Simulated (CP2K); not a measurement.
# C2H5NSe (SMILES [H]/N=C(/C)[SeH]) at PM3

Aim: the energy difference between two shapes of C2H5NSe at PM3, from 2 runs. 

The results are computed with CP2K 2026.2.

## Step 1: The system as given

C2H5NSe has 9 atoms, charge 0, and is taken as a singlet. SMILES: `[H]/N=C(/C)[SeH]`. The shape comes from GFN2-xTB, which is rough for such elements, and wasn't checked as a minimum. This is one conformer, not always the lowest.

Bond lengths: C1–C2 1.485 Å, C2–N3 1.239 Å, C2–Se4 1.992 Å, C1–H5 1.090 Å, C1–H6 1.090 Å, C1–H7 1.087 Å, N3–H8 1.014 Å, Se4–H9 1.443 Å. Some angles: C1–C2–N3 122.3°, C1–C2–Se4 113.7°, N3–C2–Se4 123.9°, C2–C1–H5 110.0°, C2–C1–H6 110.0°, C2–C1–H7 109.2°, C2–N3–H8 119.4°, C2–Se4–H9 94.8°, H5–C1–H6 108.6°, H5–C1–H7 109.5°.

## Step 2: The energy at PM3

Contents of calc.inp:

```
&GLOBAL
  PROJECT calc
  RUN_TYPE ENERGY
  PRINT_LEVEL MEDIUM
&END GLOBAL

&FORCE_EVAL
  METHOD Quickstep
  &DFT
    CHARGE 0
    MULTIPLICITY 1
    &QS
      METHOD PM3
      EPS_DEFAULT 1.0E-10
      &SE
        &COULOMB
          CUTOFF [angstrom] 50
          RC_RANGE [angstrom] 0
        &END COULOMB
        &EXCHANGE
          CUTOFF [angstrom] 50
          RC_RANGE [angstrom] 0
        &END EXCHANGE
      &END SE
    &END QS
    &POISSON
      PERIODIC NONE
      POISSON_SOLVER ANALYTIC
    &END POISSON
    &SCF
      SCF_GUESS ATOMIC
      EPS_SCF 1.0E-06
      MAX_SCF 100
      ADDED_MOS 8
      &DIAGONALIZATION
        ALGORITHM STANDARD
      &END DIAGONALIZATION
      &MIXING
        METHOD DIRECT_P_MIXING
        ALPHA 0.4
      &END MIXING
    &END SCF
    &PRINT
      &MOMENTS
        PERIODIC F
        REFERENCE COM
        MAX_MOMENT 1
      &END MOMENTS
      &MO ON
        ENERGIES T
        OCCUPATION_NUMBERS T
        NDIGITS 6
        &EACH
          QS_SCF 0
        &END EACH
        ADD_LAST NUMERIC
      &END MO
      &HIRSHFELD OFF
      &END HIRSHFELD
    &END PRINT
  &END DFT
  &SUBSYS
    &CELL
      ABC [angstrom] 14.5 15.9 14.8
      PERIODIC NONE
    &END CELL
    &COORD
      C      0.377830     0.812840    -0.511200
      C      0.054320    -0.546060    -0.006000
      N      0.564750    -1.568780    -0.482920
      Se    -1.258500    -0.553070     1.491890
      H      0.797830     1.418780     0.291490
      H     -0.526450     1.299480    -0.876240
      H      1.099060     0.730840    -1.320570
      H      0.310840    -2.474270    -0.103650
      H     -1.419680     0.880240     1.517190
    &END COORD
    &TOPOLOGY
      &CENTER_COORDINATES
      &END CENTER_COORDINATES
    &END TOPOLOGY
  &END SUBSYS
&END FORCE_EVAL
```

Command:

```bash
OMP_NUM_THREADS=1 cp2k.psmp -i calc.inp -o calc.out
```

Output:

```text
CP2K| version string:                                       CP2K version 2026.2
[...]
 GLOBAL| Method name                                                        CP2K
[...]
 GLOBAL| Run type                                                         ENERGY
[...]
                             - Atoms:                                          9
[...]
                             - Spherical basis functions:                     21
[...]
 Number of electrons:                                                         24
[...]
     1 P_Mix/Diag. 0.40E+00    0.0     0.87536929       -19.0520626101 -1.91E+01
[...]
    18 DIIS/Diag.  0.46E-07    0.0     0.00000038       -24.6489081925 -1.71E-12
  *** SCF run converged in    18 steps ***
  Core-core repulsion energy [eV]:                           1387.48535303244466
  Core Hamiltonian energy [eV]:                             -1034.40913215948535
  Two-electron integral energy [eV]:                        -2047.61424668826180
  Electronic energy [eV]:                                   -2058.21625550361614
  Total energy [eV]:                                         -670.73090247117170
  Atomic reference energy [eV]:                               671.58760433749183
  Heat of formation [kcal/mol]:                                19.75601593121893
[...]
 SE_DIPOLE| Moment [Debye]         -0.17069444      -1.02200959       0.30926844
 SE_DIPOLE| Derivative [a.u.]       0.00000000       0.00000000       0.00000000
 ENERGY| Total FORCE_EVAL ( QS ) energy [hartree]            -24.648908192501430
[...]
```

Wall time 0.28 s (1 thread of Arm Neoverse V1, shared host).

## Step 3: The distorted shape at the same level

Contents of qs.inp:

```
&GLOBAL
 PROJECT qs
 RUN_TYPE ENERGY
 PRINT_LEVEL MEDIUM
&END GLOBAL
&FORCE_EVAL
 METHOD QUICKSTEP
 &DFT
  CHARGE 0
  MULTIPLICITY 1
  &QS
   METHOD PM3
   EPS_DEFAULT 1.0E-10
   &SE
    &COULOMB
     CUTOFF [angstrom] 50
     RC_RANGE [angstrom] 0
    &END COULOMB
    &EXCHANGE
     CUTOFF [angstrom] 50
     RC_RANGE [angstrom] 0
    &END EXCHANGE
   &END SE
  &END QS
  &POISSON
   PERIODIC NONE
   POISSON_SOLVER ANALYTIC
  &END POISSON
  &SCF
   SCF_GUESS ATOMIC
   EPS_SCF 1.0E-06
   MAX_SCF 100
   ADDED_MOS 8
   &DIAGONALIZATION
    ALGORITHM STANDARD
   &END DIAGONALIZATION
   &MIXING
    METHOD DIRECT_P_MIXING
    ALPHA 0.4
   &END MIXING
  &END SCF
  &PRINT
   &MOMENTS
    PERIODIC F
    REFERENCE COM
    MAX_MOMENT 1
   &END MOMENTS
   &MO ON
    ENERGIES T
    OCCUPATION_NUMBERS T
    NDIGITS 6
    &EACH
     QS_SCF 0
    &END EACH
    ADD_LAST NUMERIC
   &END MO
   &HIRSHFELD OFF
   &END HIRSHFELD
  &END PRINT
 &END DFT
 &SUBSYS
  &CELL
   ABC [angstrom] 14.7 15.9 14.8
   PERIODIC NONE
  &END CELL
  &COORD
   C      0.379497     0.844392    -0.482543
   C      0.108817    -0.475626    -0.054526
   N      0.526330    -1.563193    -0.437850
   Se    -1.237816    -0.454593     1.480007
   H      0.691835     1.398116     0.255742
   H     -0.533948     1.241251    -0.833982
   H      1.180143     0.744651    -1.281144
   H      0.282280    -2.461487    -0.159877
   H     -1.525130     0.902917     1.449209
  &END COORD
  &TOPOLOGY
   &CENTER_COORDINATES
   &END CENTER_COORDINATES
  &END TOPOLOGY
 &END SUBSYS
&END FORCE_EVAL
```

Command:

```bash
OMP_NUM_THREADS=1 cp2k.psmp qs.inp > qs.out
```

Output:

```text
CP2K| version string:                                       CP2K version 2026.2
[...]
 GLOBAL| Method name                                                        CP2K
[...]
 GLOBAL| Run type                                                         ENERGY
[...]
                             - Atoms:                                          9
[...]
                             - Spherical basis functions:                     21
[...]
 Number of electrons:                                                         24
[...]
     1 P_Mix/Diag. 0.40E+00    0.0     0.86113194       -18.9308809488 -1.89E+01
[...]
    18 DIIS/Diag.  0.11E-06    0.0     0.00000037       -24.6256643349 -2.20E-12
  *** SCF run converged in    18 steps ***
  Core-core repulsion energy [eV]:                           1403.89933333674412
  Core Hamiltonian energy [eV]:                             -1037.94430893577010
  Two-electron integral energy [eV]:                        -2072.10685868288010
  Electronic energy [eV]:                                   -2073.99773827721037
  Total energy [eV]:                                         -670.09840494046614
  Atomic reference energy [eV]:                               671.58760433749183
  Heat of formation [kcal/mol]:                                34.34175664723740
[...]
 SE_DIPOLE| Moment [Debye]         -0.80310429      -0.68587881       1.27933743
 SE_DIPOLE| Derivative [a.u.]       0.00000000       0.00000000       0.00000000
 ENERGY| Total FORCE_EVAL ( QS ) energy [hartree]            -24.625664334929183
[...]
```

Run time: 0.28 s. Hardware: 1 thread of Arm Neoverse V1, shared host.

## Step 4: What came out

Level: PM3.

```
                              quantity          value
             first shape: total energy   -24.64891 Eh
            first shape: dipole moment         1.08 D
              first shape: HOMO energy       -9.60 eV
              first shape: LUMO energy       -1.04 eV
            first shape: HOMO–LUMO gap        8.57 eV
        first shape: heat of formation  19.8 kcal/mol
         distorted shape: total energy   -24.62566 Eh
        distorted shape: dipole moment         1.66 D
          distorted shape: HOMO energy       -9.40 eV
          distorted shape: LUMO energy       -0.86 eV
        distorted shape: HOMO–LUMO gap        8.54 eV
    distorted shape: heat of formation  34.3 kcal/mol
energy change with the atoms displaced       0.632 eV
```

In words: With the atoms displaced the energy rises by 0.63 eV (14.6 kcal/mol). The first shape isn't relaxed at this level, so the change isn't measured from a minimum.
